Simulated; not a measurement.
# An O vacancy in rutile SnO2, 71 atoms, charge +2, part 4 of 4

unnamed code, PAW. Earlier steps stand in the parts before.

## (5) Single point with HSE06

File in.yaml:

```yaml
crystal:
  lattice:
    - [9.538092, 0.000000, 0.000000]
    - [0.000000, 9.538092, 0.000000]
    - [0.000000, 0.000000, 9.636303]
  atoms:
    - { symbol: Sn, position: [0.999847, 0.010174, 0.002009] }
    - { symbol: Sn, position: [0.000021, 0.996015, 0.332420] }
    - { symbol: Sn, position: [0.998964, 0.996031, 0.668193] }
    - { symbol: Sn, position: [0.000640, 0.498246, 0.000009] }
    - { symbol: Sn, position: [0.003887, 0.499817, 0.332016] }
    - { symbol: Sn, position: [0.002904, 0.499520, 0.665830] }
    - { symbol: Sn, position: [0.500070, 0.000472, 0.000641] }
    - { symbol: Sn, position: [0.501217, 0.996817, 0.334713] }
    - { symbol: Sn, position: [0.500211, 0.998774, 0.665636] }
    - { symbol: Sn, position: [0.503153, 0.501480, 0.000962] }
    - { symbol: Sn, position: [0.489643, 0.514466, 0.329081] }
    - { symbol: Sn, position: [0.481034, 0.500493, 0.673085] }
    - { symbol: Sn, position: [0.255652, 0.251710, 0.168136] }
    - { symbol: Sn, position: [0.246885, 0.243791, 0.499342] }
    - { symbol: Sn, position: [0.250376, 0.247408, 0.834396] }
    - { symbol: Sn, position: [0.246348, 0.753416, 0.164315] }
    - { symbol: Sn, position: [0.245967, 0.751655, 0.499285] }
    - { symbol: Sn, position: [0.247137, 0.754273, 0.833830] }
    - { symbol: Sn, position: [0.745793, 0.252169, 0.169500] }
    - { symbol: Sn, position: [0.764873, 0.243609, 0.502516] }
    - { symbol: Sn, position: [0.747171, 0.253192, 0.833967] }
    - { symbol: Sn, position: [0.753714, 0.752836, 0.166635] }
    - { symbol: Sn, position: [0.744928, 0.732010, 0.493009] }
    - { symbol: Sn, position: [0.763530, 0.760733, 0.845790] }
    - { symbol: O, position: [0.154626, 0.155637, 0.001354] }
    - { symbol: O, position: [0.152938, 0.152698, 0.331619] }
    - { symbol: O, position: [0.151706, 0.150744, 0.668842] }
    - { symbol: O, position: [0.150519, 0.654592, 0.997798] }
    - { symbol: O, position: [0.152658, 0.655297, 0.330601] }
    - { symbol: O, position: [0.154349, 0.652688, 0.668641] }
    - { symbol: O, position: [0.650190, 0.156812, 0.000296] }
    - { symbol: O, position: [0.648151, 0.161473, 0.342528] }
    - { symbol: O, position: [0.645374, 0.165341, 0.661425] }
    - { symbol: O, position: [0.656067, 0.657570, 0.998252] }
    - { symbol: O, position: [0.644169, 0.658978, 0.320217] }
    - { symbol: O, position: [0.648477, 0.532720, 0.556962] }
    - { symbol: O, position: [0.349677, 0.347513, 0.998281] }
    - { symbol: O, position: [0.356954, 0.344390, 0.339636] }
    - { symbol: O, position: [0.350432, 0.338119, 0.664532] }
    - { symbol: O, position: [0.344726, 0.850436, 0.999296] }
    - { symbol: O, position: [0.348414, 0.843311, 0.332708] }
    - { symbol: O, position: [0.346876, 0.845068, 0.666233] }
    - { symbol: O, position: [0.846592, 0.345481, 0.001469] }
    - { symbol: O, position: [0.840647, 0.353294, 0.338159] }
    - { symbol: O, position: [0.853705, 0.341526, 0.667703] }
    - { symbol: O, position: [0.853250, 0.852898, 0.007085] }
    - { symbol: O, position: [0.846305, 0.842867, 0.336039] }
    - { symbol: O, position: [0.834457, 0.831070, 0.662974] }
    - { symbol: O, position: [0.099708, 0.401906, 0.167196] }
    - { symbol: O, position: [0.097886, 0.400090, 0.499237] }
    - { symbol: O, position: [0.098927, 0.403718, 0.832926] }
    - { symbol: O, position: [0.095929, 0.906790, 0.165160] }
    - { symbol: O, position: [0.094536, 0.902131, 0.501679] }
    - { symbol: O, position: [0.088955, 0.901674, 0.835061] }
    - { symbol: O, position: [0.594924, 0.407808, 0.171909] }
    - { symbol: O, position: [0.597323, 0.410060, 0.832574] }
    - { symbol: O, position: [0.601737, 0.908582, 0.166429] }
    - { symbol: O, position: [0.595436, 0.891344, 0.503431] }
    - { symbol: O, position: [0.599198, 0.899422, 0.830931] }
    - { symbol: O, position: [0.404979, 0.096905, 0.168653] }
    - { symbol: O, position: [0.401496, 0.091417, 0.499783] }
    - { symbol: O, position: [0.404985, 0.094953, 0.832669] }
    - { symbol: O, position: [0.397410, 0.598675, 0.160300] }
    - { symbol: O, position: [0.387255, 0.587795, 0.499576] }
    - { symbol: O, position: [0.408651, 0.607369, 0.835549] }
    - { symbol: O, position: [0.899671, 0.099538, 0.171295] }
    - { symbol: O, position: [0.904250, 0.088287, 0.501354] }
    - { symbol: O, position: [0.893992, 0.091109, 0.831008] }
    - { symbol: O, position: [0.903017, 0.594836, 0.166069] }
    - { symbol: O, position: [0.913902, 0.600914, 0.498410] }
    - { symbol: O, position: [0.896535, 0.593068, 0.830903] }
  symmetry: { detect: false }
kpoints:
  mp_grid: { grid: [1, 1, 1], shift: [0.25, 0.25, 0.25] }
hamiltonian:
  xc: hse06
total_charge: 2
scf:
  occupations: { method: fermi_dirac, width: 0.01 }
output:
  forces: true
  eigenvalues: true
  populations: true
  charged_corrections: { epsilon: 12 }
  eigenstates: { kpoints: [[0.25, 0.25, 0.25]], e_range: [-6.0, 6.0], localisation: true }
```

Run with:

```console
$ dft run in.yaml --threads 4 --pin off --max-ram 61750MiB --runs-dir r --events-out ev --progress --plain --backend cuda --devices 0, --max-vram 37GiB
```

Log:

```text
Pseudopotentials: kind: paw
Functional definition: HSE06
  parameter a = 0.25
  parameter omega = 0.11/bohr
  exchange = pbe_x - a*pbe_x_sr(omega) + a*exact_x_sr(omega)
  correlation = pbe_c
Crystal: 71 atoms, lattice volume = 876.665 Å³
Basis set: ecut = 420 eV, 17113 PW (Γ), exchange–correlation on 128×128×144 points (8 copies of the dense FFT grid, shifted against one another)
Bands: 379, of which v1, the nominal top of the filled ones, is band 308 counted from 1 (307 counted from 0)
Symmetry: 1 space group operations
k-points: 1
Non-local potential: Sn, projectors of the file, l = 0: 2, l = 1: 2, l = 2: 2, l = 3: 2
Non-local potential: O, projectors of the file, l = 0: 2, l = 1: 2, l = 2: 1
PAW form: soft (Blöchl's): semilocal exchange-correlation on the pseudo side does not see the compensation charge
PAW frozen core: Sn, regenerated for the run's functional, and the local potential with it (the file was generated under x = pbe(κ = 0.804, μ = 0.2195149727645171), c = pbe(β = 0.06672455060314922))
PAW frozen core: O, regenerated for the run's functional, and the local potential with it (the file was generated under x = pbe(κ = 0.804, μ = 0.2195149727645171), c = pbe(β = 0.06672455060314922))
PAW one-centre angular grid: Sn, 590 points (default); XC on 64 Gauss nodes
PAW one-centre angular grid: O, 110 points (default); XC on 96 Gauss nodes
Initial density: superposition of atomic densities (neutral atoms scaled as one to the charged cell's electrons: chi_scale 0, normalization atom), corrected by the library's trained network
Initial wavefunctions: pseudopotential atomic-orbital guess
Functional: x = pbe(κ = 0.804, μ = 0.2195149727645171), c = pbe(β = 0.06672455060314922), warm-up for x = pbe(κ = 0.804, μ = 0.2195149727645171) + 0.25 (exact − pbe) at short range (hse, ω = 0.20786987370883472 Å⁻¹), c = pbe(β = 0.06672455060314922); HSE06 as pw.x's `hse` composes it (authors' and Libxc's form: `xc: wpbeh`)
SCF iter   1: F=—  HF=-171266.463849 eV  |F-HF|=—  |Δ(HF+E_count)|=         —  Δρ=7.67e-3  dr2=4.73e-1  ethr=1.77e-3  ⟨swp⟩=7.0  Hψ=1715  notcnv=0
preconditioner: auto → none  [insulator: Δε(μ)=1.934 eV  Ē_g=19.466 eV  σ=0.010 eV  W_gap=1.00  n_scr=250 (ndim 8)  ℏωp=31.1 eV  f_vac=0.030  D(μ)=0.00/eV (n_scr^D=0)]
SCF iter   2: F=—  HF=-171266.302262 eV  |F-HF|=—  |Δ(HF+E_count)|=   1.62e-1  Δρ=3.06e-3  dr2=1.09e-1  ethr=7.67e-5  ⟨swp⟩=14.0  Hψ=1287  notcnv=0  defer=5
SCF iter   3: F=—  HF=-171266.294429 eV  |F-HF|=—  |Δ(HF+E_count)|=   7.83e-3  Δρ=2.64e-3  dr2=8.62e-2  ethr=1.77e-5  ⟨swp⟩=12.0  Hψ=1135  notcnv=0  defer=13
iter 4 solved again at ethr=5.85e-7 eV; its pass at ethr=1.40e-5 eV (dr2=3.61e-3 eV) is discarded
SCF iter   4: F=—  HF=-171266.276850 eV  |F-HF|=—  |Δ(HF+E_count)|=   1.76e-2  Δρ=6.72e-4  dr2=3.67e-3  ethr=5.85e-7  ⟨swp⟩=6.0  Hψ=1908  notcnv=0  defer=20
SCF iter   5: F=—  HF=-171266.276436 eV  |F-HF|=—  |Δ(HF+E_count)|=   4.14e-4  Δρ=4.81e-4  dr2=2.01e-3  ethr=5.85e-7  ⟨swp⟩=7.0  Hψ=1048  notcnv=0  defer=7
SCF iter   6: F=-171266.276072 eV  HF=-171266.276074 eV  |F-HF|=2.28e-6  |Δ(HF+E_count)|=   3.62e-4  Δρ=7.70e-5  dr2=4.01e-5  ethr=3.26e-7  ⟨swp⟩=6.0  Hψ=770  notcnv=0  defer=6
SCF 1 stopped early in 6 iterations: F = -171266.276072 eV  dr2 = 4.01e-5
Initial density: handed on by an earlier stage of this run
Initial wavefunctions: those handed on with the density
Functional: x = pbe(κ = 0.804, μ = 0.2195149727645171) + 0.25 (exact − pbe) at short range (hse, ω = 0.20786987370883472 Å⁻¹), c = pbe(β = 0.06672455060314922); HSE06 as pw.x's `hse` composes it (authors' and Libxc's form: `xc: wpbeh`)
Exchange kernel: α = 0.2500, screened, ω = 0.2079 Å⁻¹, Wigner–Seitz truncation, v(0) = 883.5903 eV·Å³, q-mesh 1×1×1, nearest image of the exchange supercell L = 9.54 Å, pair-density grid 48×48×48, without the augmentation charges, whose exchange is taken in its separable form (sized by the pseudopotential files, 64×64×72 at the most)
Frozen-core exchange: fock
SCF iter   1: F=—  HF=-171356.896306 eV  |F-HF|=—  |Δ(HF+E_count)|=         —  Δρ=1.05e-2  dr2=6.94e-1  ethr=6.51e-8  ⟨swp⟩=20.0  Hψ=2580  notcnv=4
preconditioner: auto → none  [insulator: Δε(μ)=3.594 eV  Ē_g=22.030 eV  σ=0.010 eV  W_gap=1.00  n_scr=250 (ndim 8)  ℏωp=31.1 eV  f_vac=0.035  D(μ)=0.00/eV (n_scr^D=0)]
SCF iter   2: F=—  HF=-171356.714446 eV  |F-HF|=—  |Δ(HF+E_count)|=   1.82e-1  Δρ=5.89e-3  dr2=1.42e-1  ethr=6.51e-8  ⟨swp⟩=6.0  Hψ=1841  notcnv=0
SCF iter   3: F=—  HF=-171356.987876 eV  |F-HF|=—  |Δ(HF+E_count)|=   2.73e-1  Δρ=3.06e-3  dr2=7.02e-2  ethr=6.51e-8  ⟨swp⟩=7.0  Hψ=1748  notcnv=0
[... 2 lines left out ...]
SCF iter   6: F=—  HF=-171356.972734 eV  |F-HF|=—  |Δ(HF+E_count)|=   6.95e-4  Δρ=1.78e-4  dr2=2.91e-4  ethr=6.51e-8  ⟨swp⟩=5.0  Hψ=1083  notcnv=0
SCF iter   7: F=-171356.972659 eV  HF=-171356.972662 eV  |F-HF|=2.74e-6  |Δ(HF+E_count)|=   7.26e-5  Δρ=4.63e-5  dr2=3.21e-5  ethr=4.35e-8  ⟨swp⟩=4.0  Hψ=720  notcnv=0
SCF 2 stopped early in 7 iterations: F = -171356.972659 eV  dr2 = 3.21e-5
  Residual-converged pass: ⟨swp⟩=5.0  Hψ=1138  notcnv=0  max |occ|·‖R‖ = 4.3e-6 eV (tolerance 6.7e-6 eV)  dr2=3.19e-5  dr2_onsite=3.16e-6  max |Δocc| = 0.0e0
[... from here the SCF cycle lines were not kept, up to the last twenty ...]
hybrid outer 1: dexx = +3.169e-1 eV, tail = 1.08e-3 eV
SCF iter   1: F=—  HF=-171356.963809 eV  |F-HF|=—  |Δ(HF+E_count)|=         —  Δρ=1.31e-4  dr2=1.75e-4  ethr=8.75e-7  ⟨swp⟩=16.0  Hψ=964  notcnv=0
preconditioner: auto → none  [insulator: Δε(μ)=3.554 eV  Ē_g=22.058 eV  σ=0.010 eV  W_gap=1.00  n_scr=250 (ndim 8)  ℏωp=31.1 eV  f_vac=0.042  D(μ)=0.00/eV (n_scr^D=0)]
SCF iter   2: F=—  HF=-171356.963808 eV  |F-HF|=—  |Δ(HF+E_count)|=   1.64e-6  Δρ=3.01e-5  dr2=1.09e-5  ethr=2.34e-8  ⟨swp⟩=4.0  Hψ=914  notcnv=0
SCF iter   3: F=—  HF=-171356.963823 eV  |F-HF|=—  |Δ(HF+E_count)|=   1.56e-5  Δρ=2.09e-5  dr2=2.98e-6  ethr=1.20e-9  ⟨swp⟩=8.0  Hψ=1281  notcnv=0  defer=5
SCF iter   4: F=—  HF=-171356.963823 eV  |F-HF|=—  |Δ(HF+E_count)|=   2.51e-7  Δρ=7.94e-6  dr2=2.36e-7  ethr=3.75e-10  ⟨swp⟩=6.0  Hψ=745  notcnv=0
SCF iter   5: F=—  HF=-171356.963824 eV  |F-HF|=—  |Δ(HF+E_count)|=   7.19e-7  Δρ=5.12e-6  dr2=2.49e-7  ethr=2.66e-11  ⟨swp⟩=9.0  Hψ=1389  notcnv=0  defer=8
SCF iter   6: F=-171356.963824 eV  HF=-171356.963824 eV  |F-HF|=3.77e-8  |Δ(HF+E_count)|=   4.60e-8  Δρ=2.16e-6  dr2=4.07e-8  ethr=2.66e-11  ⟨swp⟩=7.0  Hψ=902  notcnv=0  defer=5
SCF 3 converged in 6 iterations: F = -171356.963824 eV  dr2 = 4.07e-8
  Residual-converged pass: ⟨swp⟩=3.0  Hψ=828  notcnv=0  max |occ|·‖R‖ = 2.4e-6 eV (tolerance 2.6e-6 eV)  dr2=4.32e-8  dr2_onsite=2.40e-9  max |Δocc| = 0.0e0
hybrid outer 2: dexx = +1.477e-5 eV, tail = 4.61e-7 eV, Δε = 4.27e-3 eV (about 1.25e-4 eV left of the loop's levels), ΔF = 1.35e-2 eV/Å (tail 1.71e-3)
SCF iter   1: F=—  HF=-171356.963820 eV  |F-HF|=—  |Δ(HF+E_count)|=         —  Δρ=2.78e-6  dr2=6.73e-8  ethr=3.74e-10  ⟨swp⟩=20.0  Hψ=1139  notcnv=4
preconditioner: auto → none  [insulator: Δε(μ)=3.552 eV  Ē_g=22.058 eV  σ=0.010 eV  W_gap=1.00  n_scr=250 (ndim 8)  ℏωp=31.1 eV  f_vac=0.042  D(μ)=0.00/eV (n_scr^D=0)]
SCF iter   2: F=-171356.963820 eV  HF=-171356.963820 eV  |F-HF|=1.65e-8  |Δ(HF+E_count)|=   1.50e-8  Δρ=1.50e-6  dr2=2.03e-8  ethr=1.05e-11  ⟨swp⟩=4.0  Hψ=860  notcnv=0
SCF 4 converged in 2 iterations: F = -171356.963820 eV  dr2 = 2.03e-8
  Residual-converged pass: ⟨swp⟩=3.0  Hψ=819  notcnv=0  max |occ|·‖R‖ = 1.8e-6 eV (tolerance 3.1e-6 eV)  dr2=2.14e-8  dr2_onsite=1.20e-9  max |Δocc| = 0.0e0
hybrid outer 3: dexx = +1.593e-8 eV, tail = 4.34e-8 eV, Δε = 5.19e-5 eV (about 1.77e-5 eV left of the loop's levels), ΔF = 2.16e-4 eV/Å (tail 3.17e-4)
NSCF: frozen V_eff on 1 k-points
hybrid SCF converged: 3 outer / 15 inner (+6 warm-up), last move |dexx| = 1.59e-8 eV, tail = 4.34e-8 eV
Stability not checked: this state was not tested for a lower state beside it, because the functional holds exact exchange (a hybrid, or Hartree-Fock), whose exchange loop this test does not read (fock_operator; see scf.lower_state_search)
Free energy (F): -171356.963820 eV
Harris-Foulkes:  -171356.963820 eV  (|F-HF|=1.65e-8)
Internal energy: -171356.963820 eV  (E = F + TS)
E sigma→0 (E₀):  -171356.963820 eV
Fermi energy:    9.441764 eV
--- Per-component energies (eV) ---
  E_band       = -2880.838886
  E_kinetic    = 12799.599337
  E_local      = -35013.126620  (includes V_loc(G=0)·N_el)
  E_nonlocal   = 1489.248995
  E_hartree    = 18219.498060
  E_xc         = -9907.713462
  E_vxc        = -5274.372480  (∫ρ·V_xc dr)
  E_exx        = -1799.398076  (= α·E_x^exact, valence–valence)
  E_paw        = -107965.561928  (= ΣΔE_a)
  E_vpaw       = -9722.503856  (= ΣTr[D̂ρ^β])
  E_aug_tail   = 0.115177  (compensation charges beyond the density's cutoff)
  E_ewald      = -49184.585248
  E_core_change = 4.959937  (= ΣΔE_core)
  E_smearing   = -0.000000  (= −TS)
  E_closure    = 0.000009  (closes the sum)
  E_deformation_potential = 34.750676  (in the stress; not in F)
  Σ components = -171356.963820   (vs F -171356.963820, Δ=0.00e0)
--- Forces (eV/Å), atoms counted from 1 ---
  atom   1  Sn     0.01614068    -0.04537882     0.03389483
  atom   2  Sn     0.02003764    -0.01298419    -0.01720638
  atom   3  Sn     0.07031296     0.04822116    -0.00731250
  atom   4  Sn     0.01562779    -0.01679144     0.02296431
  atom   5  Sn     0.00997918     0.05855892     0.01427991
  atom   6  Sn     0.02259271     0.00001084    -0.02331777
  atom   7  Sn    -0.03000909     0.02316680     0.03620177
  atom   8  Sn    -0.06049081     0.00047206    -0.02591522
  atom   9  Sn    -0.07930665     0.01482129    -0.00800136
  atom  10  Sn    -0.01134614    -0.00305243     0.01052564
  atom  11  Sn    -0.11233548     0.14454334    -0.26607026
  atom  12  Sn     0.01296325    -0.07170711     0.01637223
  atom  13  Sn    -0.02722178    -0.04356679    -0.02145814
  atom  14  Sn    -0.00728900    -0.03201816    -0.00924672
  atom  15  Sn    -0.02368887    -0.02361154     0.02807950
  atom  16  Sn    -0.01092083     0.00306255    -0.00754695
  atom  17  Sn    -0.04580229     0.00509530    -0.01109030
  atom  18  Sn    -0.02373820     0.01702641     0.01999647
  atom  19  Sn     0.01941053     0.00763263    -0.03845935
  atom  20  Sn     0.20590967    -0.21916048     0.01190897
  atom  21  Sn     0.01395774     0.01800564     0.03316571
  atom  22  Sn    -0.01259103    -0.00713766     0.03755206
  atom  23  Sn     0.14101394    -0.00642718    -0.20453812
  atom  24  Sn     0.10741168     0.10085691     0.23914221
  atom  25  O     -0.01212636     0.00459925    -0.03963382
  atom  26  O      0.04432451     0.03794889     0.04746738
  atom  27  O      0.02175851     0.02130031    -0.00885184
  atom  28  O      0.01880258     0.02424884    -0.00283546
  atom  29  O      0.02935843     0.01875789     0.00285236
  atom  30  O      0.02067380     0.03584886     0.01551004
  atom  31  O      0.03378838     0.02294859    -0.00372759
  atom  32  O      0.10943140     0.05594775     0.04315635
  atom  33  O      0.11668019     0.01500422    -0.04837997
  atom  34  O      0.07221834     0.06013429    -0.05148857
  atom  35  O      0.00352174    -0.05674488     0.04815285
  atom  36  O     -0.39252585     0.14642005     0.20715625
  atom  37  O     -0.00890800    -0.01759853     0.00995689
  atom  38  O      0.01000722     0.06650595    -0.00828126
  atom  39  O      0.02995035     0.11998134     0.00651707
  atom  40  O     -0.01494898    -0.03122175    -0.00247791
  atom  41  O     -0.02728471     0.00032305     0.00586459
  atom  42  O     -0.03069647    -0.02911499     0.00200808
  atom  43  O     -0.03438583    -0.01726146    -0.01456049
  atom  44  O     -0.03880724    -0.12336104     0.07581320
  atom  45  O     -0.10408917    -0.03902727    -0.06815066
  atom  46  O     -0.08311904    -0.07455478    -0.07954181
  atom  47  O     -0.03833793    -0.04146335    -0.04711919
  atom  48  O     -0.14640335    -0.15096320     0.12086259
  atom  49  O     -0.01266661     0.03355483     0.02384199
  atom  50  O     -0.00397024     0.01175929    -0.00681872
  atom  51  O     -0.02259395     0.02258953     0.00128433
  atom  52  O     -0.02744197     0.02463101     0.03623377
  atom  53  O     -0.01070350     0.01453421     0.01584400
  atom  54  O      0.00270306     0.06032471    -0.07016288
  atom  55  O     -0.04358121     0.04504872     0.01919116
  atom  56  O     -0.06847906     0.02540055     0.05049328
  atom  57  O     -0.05788506     0.01775854    -0.00092210
  atom  58  O     -0.00193836     0.00939148     0.02417369
  atom  59  O      0.04945994    -0.02872428    -0.02518375
  atom  60  O      0.01010753    -0.00707177    -0.00411704
  atom  61  O      0.05278395    -0.02759057     0.00662981
  atom  62  O      0.02757415    -0.03292623     0.00130669
  atom  63  O      0.06703388    -0.04438913     0.06053613
  atom  64  O      0.17141325    -0.03131013    -0.04825558
  atom  65  O      0.04117783    -0.14241070    -0.14253930
  atom  66  O      0.01079220    -0.00431269    -0.01102059
  atom  67  O     -0.02565100     0.06231479     0.02508288
  atom  68  O      0.07368058    -0.00334950    -0.00389540
  atom  69  O      0.02829994    -0.00521594    -0.01526563
  atom  70  O     -0.03976550    -0.08941914    -0.00831317
  atom  71  O     -0.00986825     0.08110000    -0.00230180
  max |Σ_I F_I| component: 1.83e-5 eV/Å
--- Charged-cell corrections in eV (Makov–Payne, q = +2.000 e, ε = 12.000) ---
  F (periodic)     = -171356.963820  (uncorrected; the corrections below are reported, never added to it)
  E_corr1          = +0.711452  (monopole, q²α_M/2εL)
  F Makov-Payne    = -171356.252368  (F + E_corr1; no measured alignment; for a localised charge, not one spread in a band: unchecked)
--- Band table (eV) ---
  k-point 0: bands = [... 296 lower levels ..., "7.1085", "7.1449", "7.1575", "7.1795", "7.2044", "7.2220", "7.2557", "7.3081", "7.3199", "7.3746", "7.5306", "7.6656", "11.2179", "12.3623", "12.8848", "13.1680", "13.4750", "13.8109", "13.8894", "14.1809", "14.3240", "14.4981", "14.5495", "14.6645", ... 59 higher levels ...]
--- Löwdin populations: 71 sites ---
  site symbol       q [e]
     0     Sn     12.1331
     1     Sn     12.1337
     2     Sn     12.1411
     3     Sn     12.1464
     4     Sn     12.1436
     5     Sn     12.1414
     6     Sn     12.1446
     7     Sn     12.1472
     8     Sn     12.1516
     9     Sn     12.1367
    10     Sn     12.1563
    11     Sn     12.1835
    12     Sn     12.1436
    13     Sn     12.1451
    14     Sn     12.1417
    15     Sn     12.1380
    16     Sn     12.1424
    17     Sn     12.1417
    18     Sn     12.1457
    19     Sn     12.1597
    20     Sn     12.1454
    21     Sn     12.1331
    22     Sn     12.1684
    23     Sn     12.1649
    24      O      6.8381
    25      O      6.8378
    26      O      6.8412
    27      O      6.8399
    28      O      6.8424
    29      O      6.8432
    30      O      6.8350
    31      O      6.8246
    32      O      6.8271
    33      O      6.8302
    34      O      6.8279
    35      O      6.8260
    36      O      6.8386
    37      O      6.8290
    38      O      6.8358
    39      O      6.8386
    40      O      6.8419
    41      O      6.8437
    42      O      6.8371
    43      O      6.8236
    44      O      6.8196
    45      O      6.8340
    46      O      6.8448
    47      O      6.8100
    48      O      6.8354
    49      O      6.8420
    50      O      6.8374
    51      O      6.8387
    52      O      6.8334
    53      O      6.8373
    54      O      6.8264
    55      O      6.8370
    56      O      6.8372
    57      O      6.8329
    58      O      6.8318
    59      O      6.8390
    60      O      6.8377
    61      O      6.8371
    62      O      6.8382
    63      O      6.8216
    64      O      6.8281
    65      O      6.8376
    66      O      6.8395
    67      O      6.8356
    68      O      6.8420
    69      O      6.8310
    70      O      6.8327
  spilling = 0.005278 (of n_electrons = 616.000000)
```

Wall time 39 s (1 × NVIDIA H100 80GB HBM3 with 4 threads of AMD EPYC 7R13, shared host); peak host memory 2.8 GiB.

Spacing of the frontier levels at the single k point (¼, ¼, ¼): 3.55 eV (7.666 to 11.218 eV). This point lies off Γ, so the spacing can exceed the gap by much.

Frontier states and how far they spread:

```tsv
level (eV)	spin	filling	atoms sharing it	main element	its share	largest atom
-0.44	both	2.00	35.2	O	0.96	–
-0.41	both	2.00	34.9	O	0.97	–
-0.36	both	2.00	27.6	O	0.98	–
-0.35	both	2.00	25.3	O	0.97	O26 (0.11)
-0.29	both	2.00	26.9	O	0.97	–
-0.13	both	2.00	12.8	O	0.97	O36 (0.24)
0.00	both	2.00	16.0	O	0.98	O36 (0.19)
3.55	both	0.00	50.0	O	0.58	–
```

## (6) Results

What follows sums up all 4 parts.

```
                   level        time  top filled to lowest empty (eV)
      PBEsol, relaxation  21 s (GPU)                             1.84
                   HSE06  35 s (GPU)                             3.50
HSE06, at the band's top  39 s (GPU)                             3.55
```

| quantity | value |
| --- | --- |
| relaxation | 5 recorded steps, 2.15 eV gained |
| largest shift | 0.24 Å (Sn12) |
| barrier forwards, backwards | 1.26, 1.27 eV |
| jump | O by 2.74 Å |
| band iterations | 8 |
| top less start by HSE06 | 1.45 eV |

**Reading.** The relaxation lowers the energy by 2.15 eV; the largest shift is 0.24 Å (Sn12). Part of this undoes the random shake of the start. The PBEsol barrier is 1.26 eV forwards and 1.27 eV back, about 49 times kT at 300 K, without charge corrections. The cell's size and k points aren't converged for it. The top is a first-order saddle. On the same two geometries HSE06 gives 1.45 eV. At the same k points, PBEsol gives a spacing 1.66 eV smaller than the 3.50 eV of HSE06. In a defect cell this spacing can involve defect levels, so it need not be the gap.
